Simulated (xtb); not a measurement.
# GFN1-xTB run of C2H10BN (B(NHMe2)H3)

Aim: the solvation energy at fixed shape (ALPB, benzaldehyde) of C2H10BN (B(NHMe2)H3) at GFN1-xTB, from 2 runs. 

Program for the calculation: xtb 6.7.1 later snapshot.

### 1 The structure to begin with

C2H10BN has 14 atoms, charge 0, and is taken as a singlet. As SMILES, `[H]B([H])([H])<-N(C)C`. The coordinates come from a GFN2-xTB relaxation.

Bond lengths: B1–N2 1.645 Å, N2–C3 1.457 Å, N2–C4 1.457 Å, N2–H5 1.016 Å, C3–H6 1.087 Å, C3–H7 1.089 Å, C3–H8 1.094 Å, C4–H9 1.094 Å, C4–H10 1.087 Å, C4–H11 1.089 Å, B1–H12 1.193 Å, B1–H13 1.193 Å, B1–H14 1.191 Å. Some angles: B1–N2–C3 111.9°, B1–N2–C4 111.8°, C3–N2–C4 111.3°, B1–N2–H5 103.5°, C3–N2–H5 109.0°, C4–N2–H5 108.9°, N2–B1–H12 105.7°, N2–B1–H13 105.6°, N2–B1–H14 106.5°, N2–C3–H6 109.5°.

### 2 A single-point energy at GFN1-xTB

The input, mol.coord:

```
$coord
      0.304718337596      0.577745968082     -2.809210165085  b
      0.312031577698      0.586608783606      0.299521590753  n
      1.776720502373     -1.503617282842      1.329762479377  c
     -2.241252978329      0.622891525199      1.327778266946  c
      1.184820485618      2.238890820673      0.741471839519  h
      3.687573765072     -1.435303683437      0.579541207900  h
      0.914343985400     -3.271040332682      0.726505208612  h
      1.842275101636     -1.446264094960      3.395932332259  h
     -2.232579135417      0.729453181367      3.393248921162  h
     -3.263292455571      2.230916176427      0.560417179519  h
     -3.211230500838     -1.094094734375      0.741320661429  h
      2.472253099803      0.633757450416     -3.425393162542  h
     -0.805514657883      2.442905653087     -3.419119271808  h
     -0.740923818943     -1.312830533300     -3.441739293520  h
$end
```

Run with:

```
$ xtb --gfn 1 --scc -- mol.coord > mol.out 2> xtb.err
```

Log:

```text
* xtb version 6.7.1
[...]
          :  # basis functions                  36          :
[...]
          :  # electrons                        26          :
[...]
          :  Hamiltonian                  GFN1-xTB          :
[...]
          :  net charge                          0          :
          :  unpaired electrons                  0          :
[...]
   *** convergence criteria satisfied after 9 iterations ***
[...]
         ::                     SUMMARY                     ::
         :::::::::::::::::::::::::::::::::::::::::::::::::::::
         :: total energy             -14.183920571508 Eh    ::
         :: gradient norm              0.019809926826 Eh/a0 ::
         :: HOMO-LUMO gap              6.708393873396 eV    ::
         ::.................................................::
         :: SCC energy               -14.355334341526 Eh    ::
         :: -> electrostatic           0.022415582595 Eh    ::
         :: repulsion energy           0.175659948403 Eh    ::
         :: dispersion energy         -0.004246178384 Eh    ::
         :: halogen bond corr.         0.000000000000 Eh    ::
         :: add. restraining           0.000000000000 Eh    ::
         :: total charge              -0.000000000000 e     ::
         :::::::::::::::::::::::::::::::::::::::::::::::::::::
[...]
        13        2.0000           -0.3976189             -10.8198 (HOMO)
        14                         -0.1510899              -4.1114 (LUMO)
[...]
     #   Z sym  total        # sym  WBO       # sym  WBO       # sym  WBO
 ---------------------------------------------------------------------------
     1   5      3.574 --    14      0.964    12      0.959    13      0.959
                             2      0.638
     2   7      3.502 --     3      0.968     4      0.968     5      0.935
                             1      0.638
     3   6      3.959 --     7      0.987     8      0.987     6      0.985
                             2      0.968
     4   6      3.959 --    11      0.987     9      0.987    10      0.985
                             2      0.968
     5   1      0.978 --     2      0.935
     6   1      1.012 --     3      0.985
     7   1      1.010 --     3      0.987
     8   1      1.004 --     3      0.987
     9   1      1.004 --     4      0.987
[...]
          | TOTAL ENERGY              -14.183920571508 Eh   |
          | GRADIENT NORM               0.019809926826 Eh/α |
          | HOMO-LUMO GAP               6.708393873396 eV   |
           -------------------------------------------------
[...]
```

Standard error:

```text
normal termination of xtb
```

Wall time 0.026 s (1 thread of Arm Neoverse V1, shared host).

### 3 The energy at GFN1-xTB (ALPB benzaldehyde)

The input, detailed.inp:

```
$chrg 0
$spin 0
$end
```

mol.coord is that of step 2.

Run with:

```
$ xtb mol.coord --sp --gfn 1 --alpb benzaldehyde --input detailed.inp > mol.out 2> xtb.err
```

Log:

```text
* xtb version 6.7.1
[...]
      * Solvation model:               ALPB
        Solvent                        benzaldehyde
[...]
        Solvent mass                       1.0612E+02 g/mol
[...]
          :  # basis functions                  36          :
[...]
          :  # electrons                        26          :
[...]
          :  Hamiltonian                  GFN1-xTB          :
[...]
          :  net charge                          0          :
          :  unpaired electrons                  0          :
[...]
   *** convergence criteria satisfied after 9 iterations ***
[...]
         ::                     SUMMARY                     ::
         :::::::::::::::::::::::::::::::::::::::::::::::::::::
         :: total energy             -14.194991975856 Eh    ::
         :: w/o Gsasa/hb/shift       -14.190352261184 Eh    ::
         :: gradient norm              0.024236262774 Eh/a0 ::
         :: HOMO-LUMO gap              7.347912932260 eV    ::
         ::.................................................::
         :: SCC energy               -14.366405745874 Eh    ::
         :: -> electrostatic           0.026341102640 Eh    ::
         :: -> Gsolv                  -0.011836447951 Eh    ::
         ::    -> Gelec               -0.007196733279 Eh    ::
         ::    -> Gsasa               -0.010301275774 Eh    ::
         ::    -> Ghb                 -0.000986384596 Eh    ::
         ::    -> Gshift               0.006647945698 Eh    ::
         :: repulsion energy           0.175659948403 Eh    ::
         :: dispersion energy         -0.004246178384 Eh    ::
         :: halogen bond corr.         0.000000000000 Eh    ::
[...]
        13        2.0000           -0.4097541             -11.1500 (HOMO)
        14                         -0.1397233              -3.8021 (LUMO)
[...]
     #   Z sym  total        # sym  WBO       # sym  WBO       # sym  WBO
 ---------------------------------------------------------------------------
     1   5      3.592 --    14      0.963    12      0.958    13      0.958
                             2      0.664
     2   7      3.515 --     3      0.964     4      0.964     5      0.930
                             1      0.664
     3   6      3.955 --     7      0.988     8      0.986     6      0.985
                             2      0.964
     4   6      3.954 --    11      0.988     9      0.986    10      0.985
                             2      0.964
     5   1      0.969 --     2      0.930
     6   1      1.009 --     3      0.985
     7   1      1.008 --     3      0.988
     8   1      1.001 --     3      0.986
     9   1      1.001 --     4      0.986
[...]
          | TOTAL ENERGY              -14.194991975856 Eh   |
          | GRADIENT NORM               0.024236262774 Eh/α |
          | HOMO-LUMO GAP               7.347912932260 eV   |
           -------------------------------------------------
[...]
```

Standard error:

```text
normal termination of xtb
```

It took 0.026 s on 1 thread of Arm Neoverse V1, shared host.

### 4 What came out

Level: GFN1-xTB.

```
                                        quantity          value
                         gas phase: total energy   -14.18392 Eh
                        gas phase: dipole moment         5.89 D
                          gas phase: HOMO energy      -10.82 eV
                          gas phase: LUMO energy       -4.11 eV
                        gas phase: HOMO–LUMO gap        6.71 eV
                    gas phase: dispersion energy  -11.15 kJ/mol
                ALPB, benzaldehyde: total energy   -14.19499 Eh
               ALPB, benzaldehyde: dipole moment         6.25 D
                 ALPB, benzaldehyde: HOMO energy      -11.15 eV
                 ALPB, benzaldehyde: LUMO energy       -3.80 eV
               ALPB, benzaldehyde: HOMO–LUMO gap        7.35 eV
           ALPB, benzaldehyde: dispersion energy  -11.15 kJ/mol
  ALPB, benzaldehyde: solvent term in the energy   -31.1 kJ/mol
energy change from gas to solvent at fixed shape      -0.301 eV
```

**Reading.** The solvent model (ALPB, benzaldehyde) lowers the energy by 0.30 eV (−6.9 kcal/mol) at the same shape. Mulliken charges (ALPB, benzaldehyde) run from -0.18 on N2 to +0.22 on H5.
